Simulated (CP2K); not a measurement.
# SnNH3F2 (SMILES [NH2][SnH]([F])[F]): a chain of runs, part 2 of 4

CP2K 2026.2. The steps go on from the part before.

## (3) A geometry optimisation at GFN2-xTB (held atoms (5, 1), held value 0.9605 angstrom, restraint k 0.5 a.u.) (run 2)

run.inp reads:

```
&FORCE_EVAL
  METHOD QS
  &DFT
    &QS
      METHOD XTB
      EPS_DEFAULT 1.0E-10
      &XTB
        GFN_TYPE TBLITE
        &TBLITE
          METHOD GFN2
        &END TBLITE
        CHECK_ATOMIC_CHARGES F
      &END XTB
    &END QS
    &POISSON
      PERIODIC NONE
      POISSON_SOLVER ANALYTIC
    &END POISSON
    &SCF
      SCF_GUESS ATOMIC
      EPS_SCF 1.0E-07
      MAX_SCF 150
      ADDED_MOS 8
      &DIAGONALIZATION
        ALGORITHM STANDARD
      &END DIAGONALIZATION
      &MIXING
        METHOD DIRECT_P_MIXING
        ALPHA 0.4
      &END MIXING
      &SMEAR ON
        METHOD FERMI_DIRAC
        ELECTRONIC_TEMPERATURE [K] 300
      &END SMEAR
    &END SCF
    &PRINT
      &MOMENTS
        PERIODIC F
        REFERENCE COM
        MAX_MOMENT 1
      &END MOMENTS
      &MULLIKEN OFF
      &END MULLIKEN
      &HIRSHFELD OFF
      &END HIRSHFELD
    &END PRINT
  &END DFT
  &SUBSYS
    &CELL
      ABC 13.3 13.8 12.7
      PERIODIC NONE
    &END CELL
    &COORD
      UNIT bohr
      N     -1.6080624     1.8547114     0.1190074
      Sn     0.9217139    -0.9214853     0.0033562
      F      1.6830846    -1.5615355     3.4660903
      F     -0.9476032    -3.7577752    -1.1973758
      H     -1.0282000     3.3903576     0.8936515
      H     -2.4333058     2.2636481    -1.5549120
      H      3.7117056    -0.9114697    -1.5715416
    &END COORD
    &TOPOLOGY
      &CENTER_COORDINATES
      &END CENTER_COORDINATES
    &END TOPOLOGY
    &COLVAR
      &DISTANCE
        ATOMS 5 1
      &END DISTANCE
    &END COLVAR
  &END SUBSYS
&END FORCE_EVAL
&MOTION
  &GEO_OPT
    OPTIMIZER BFGS
    MAX_ITER 100
    MAX_FORCE 0.001
    RMS_FORCE 6.7E-04
  &END GEO_OPT
  &CONSTRAINT
    &COLLECTIVE
      COLVAR 1
      INTERMOLECULAR T
      TARGET [angstrom] 0.9605
      &RESTRAINT
        K 0.5
      &END RESTRAINT
    &END COLLECTIVE
  &END CONSTRAINT
  &PRINT
    &TRAJECTORY
      &EACH
        GEO_OPT 1
      &END EACH
    &END TRAJECTORY
    &FORCES ON
      &EACH
        GEO_OPT 1
      &END EACH
    &END FORCES
    &RESTART OFF
    &END RESTART
    &RESTART_HISTORY OFF
    &END RESTART_HISTORY
  &END PRINT
&END MOTION
&GLOBAL
  PROJECT run
  RUN_TYPE GEO_OPT
  PRINT_LEVEL LOW
&END GLOBAL
```

Command:

```
$ OMP_NUM_THREADS=1 cp2k.psmp -i run.inp -o run.out
```

Standard output (excerpt; [...] marks lines left out):

```text
CP2K| version string:                                       CP2K version 2026.2
[...]
 GLOBAL| Method name                                                        CP2K
[...]
 GLOBAL| Run type                                                        GEO_OPT
[...]
                             - Atoms:                                          7
[...]
                             - Spherical basis functions:                     24
[...]
 Number of electrons:                                                         26
[...]
  *** SCF run converged in    28 steps ***
[...]
 ENERGY| Total FORCE_EVAL ( QS ) energy [hartree]            -16.033318973113605
[...]
 OPT| Step number                                                              0
[...]
 OPT| Total energy [hartree]                                      -16.0333189731
[...]
 OPT| Step number                                                             11
[...]
 OPT| Total energy [hartree]                                      -16.0346645766
[...]
 OPT| Step number                                                             12
[...]
  *** SCF run converged in     1 steps ***
[...]
 ENERGY| Total FORCE_EVAL ( QS ) energy [hartree]            -16.034665127059689
[...]
```

Run time: 0.5 s. Hardware: 1 thread of Arm Neoverse V2, shared host.

The path in brief:

```csv
step,energy from the first frame kept (eV)
1,0.0000
2,-0.0381
3,-0.0398
4,-0.0423
5,-0.0434
6,-0.0442
7,-0.0445
8,-0.0447
9,-0.0449
10,-0.0450
11,-0.0450
12,-0.0451
13,-0.0451
```

After the run. Bond lengths: N1–Sn2 1.993 Å, Sn2–F3 1.919 Å, Sn2–F4 1.919 Å, N1–H5 0.977 Å, N1–H6 1.014 Å, Sn2–H7 1.681 Å. Angles: N1–Sn2–F3 102.1°, N1–Sn2–F4 102.0°, F3–Sn2–F4 106.6°, N1–Sn2–H7 134.4°, F3–Sn2–H7 104.7°, F4–Sn2–H7 104.8°, Sn2–N1–H5 114.7°, Sn2–N1–H6 113.8°, H5–N1–H6 109.3°.

## (4) A structure relaxation at GFN2-xTB (held atoms (5, 1), held value 1.0111 angstrom, restraint k 0.5 a.u.) (run 3)

job.inp reads:

```
&GLOBAL
   PROJECT_NAME job
   RUN_TYPE GEO_OPT
   PRINT_LEVEL LOW
&END GLOBAL
# ionic moves
&MOTION
   &GEO_OPT
      OPTIMIZER BFGS
      MAX_ITER 100
      MAX_FORCE 0.001
      RMS_FORCE 6.7E-04
   &END GEO_OPT
   &CONSTRAINT
      &COLLECTIVE
         COLVAR 1
         INTERMOLECULAR T
         TARGET [angstrom] 1.0111
         &RESTRAINT
            K 0.5
         &END RESTRAINT
      &END COLLECTIVE
   &END CONSTRAINT
   &PRINT
      &TRAJECTORY
         &EACH
            GEO_OPT 1
         &END EACH
      &END TRAJECTORY
      &FORCES ON
         &EACH
            GEO_OPT 1
         &END EACH
      &END FORCES
      &RESTART OFF
      &END RESTART
      &RESTART_HISTORY OFF
      &END RESTART_HISTORY
   &END PRINT
&END MOTION
&FORCE_EVAL
   METHOD QS
   &DFT
      # Quickstep
      &QS
         METHOD XTB
         EPS_DEFAULT 1.0E-10
         &XTB
            GFN_TYPE TBLITE
            &TBLITE
               METHOD GFN2
            &END TBLITE
            CHECK_ATOMIC_CHARGES F
         &END XTB
      &END QS
      # no periodic images
      &POISSON
         PERIODIC NONE
         POISSON_SOLVER ANALYTIC
      &END POISSON
      &SCF
         SCF_GUESS ATOMIC
         EPS_SCF 1.0E-07
         MAX_SCF 150
         ADDED_MOS 8
         &DIAGONALIZATION
            ALGORITHM STANDARD
         &END DIAGONALIZATION
         &MIXING
            METHOD DIRECT_P_MIXING
            ALPHA 0.4
         &END MIXING
         &SMEAR ON
            METHOD FERMI_DIRAC
            ELECTRONIC_TEMPERATURE [K] 300
         &END SMEAR
      &END SCF
      &PRINT
         &MOMENTS
            PERIODIC F
            REFERENCE COM
            MAX_MOMENT 1
         &END MOMENTS
         &MULLIKEN OFF
         &END MULLIKEN
         &HIRSHFELD OFF
         &END HIRSHFELD
      &END PRINT
   &END DFT
   # atoms, cell and kinds
   &SUBSYS
      &CELL
         ABC 13.3 13.8 12.7
         PERIODIC NONE
      &END CELL
      &COORD
         UNIT bohr
         N     -1.6386099     1.7738122     0.0781969
         Sn     0.8911665    -1.0023844    -0.0374544
         F      1.6525372    -1.6424347     3.4252798
         F     -0.9781506    -3.8386744    -1.2381864
         H     -1.0282000     3.3903576     0.8936515
         H     -2.4638533     2.1827489    -1.5957225
         H      3.6811581    -0.9923689    -1.6123521
      &END COORD
      &TOPOLOGY
         &CENTER_COORDINATES
         &END CENTER_COORDINATES
      &END TOPOLOGY
      &COLVAR
         &DISTANCE
            ATOMS 5 1
         &END DISTANCE
      &END COLVAR
   &END SUBSYS
&END FORCE_EVAL
```

Command:

```
$ OMP_NUM_THREADS=1 cp2k.psmp -i job.inp > job.out 2>&1
```

Standard output (excerpt; [...] marks lines left out):

```text
CP2K| version string:                                       CP2K version 2026.2
[...]
 GLOBAL| Method name                                                        CP2K
[...]
 GLOBAL| Run type                                                        GEO_OPT
[...]
                             - Atoms:                                          7
[...]
                             - Spherical basis functions:                     24
[...]
 Number of electrons:                                                         26
[...]
  *** SCF run converged in    29 steps ***
[...]
 ENERGY| Total FORCE_EVAL ( QS ) energy [hartree]            -16.035569525754457
[...]
 OPT| Step number                                                              0
[...]
 OPT| Total energy [hartree]                                      -16.0355695258
[...]
 OPT| Step number                                                             10
[...]
 OPT| Total energy [hartree]                                      -16.0362084295
[...]
 OPT| Step number                                                             11
[...]
  *** SCF run converged in     1 steps ***
[...]
 ENERGY| Total FORCE_EVAL ( QS ) energy [hartree]            -16.036209122573695
[...]
```

It took 0.48 s on 1 thread of Arm Neoverse V2, shared host.

Step by step:

| step | energy from the first frame kept (eV) |
| --- | --- |
| 1 | 0.0000 |
| 2 | -0.0030 |
| 3 | -0.0042 |
| 4 | -0.0059 |
| 5 | -0.0071 |
| 6 | -0.0074 |
| 7 | -0.0077 |
| 8 | -0.0079 |
| 9 | -0.0080 |
| 10 | -0.0081 |
| 11 | -0.0081 |
| 12 | -0.0081 |

After the run. Bond lengths: N1–Sn2 1.995 Å, Sn2–F3 1.919 Å, Sn2–F4 1.919 Å, N1–H5 1.012 Å, N1–H6 1.014 Å, Sn2–H7 1.682 Å. Angles: N1–Sn2–F3 102.0°, N1–Sn2–F4 101.9°, F3–Sn2–F4 106.5°, N1–Sn2–H7 134.7°, F3–Sn2–H7 104.6°, F4–Sn2–H7 104.7°, Sn2–N1–H5 113.9°, Sn2–N1–H6 113.7°, H5–N1–H6 108.5°.

[end of part 2 of 4]
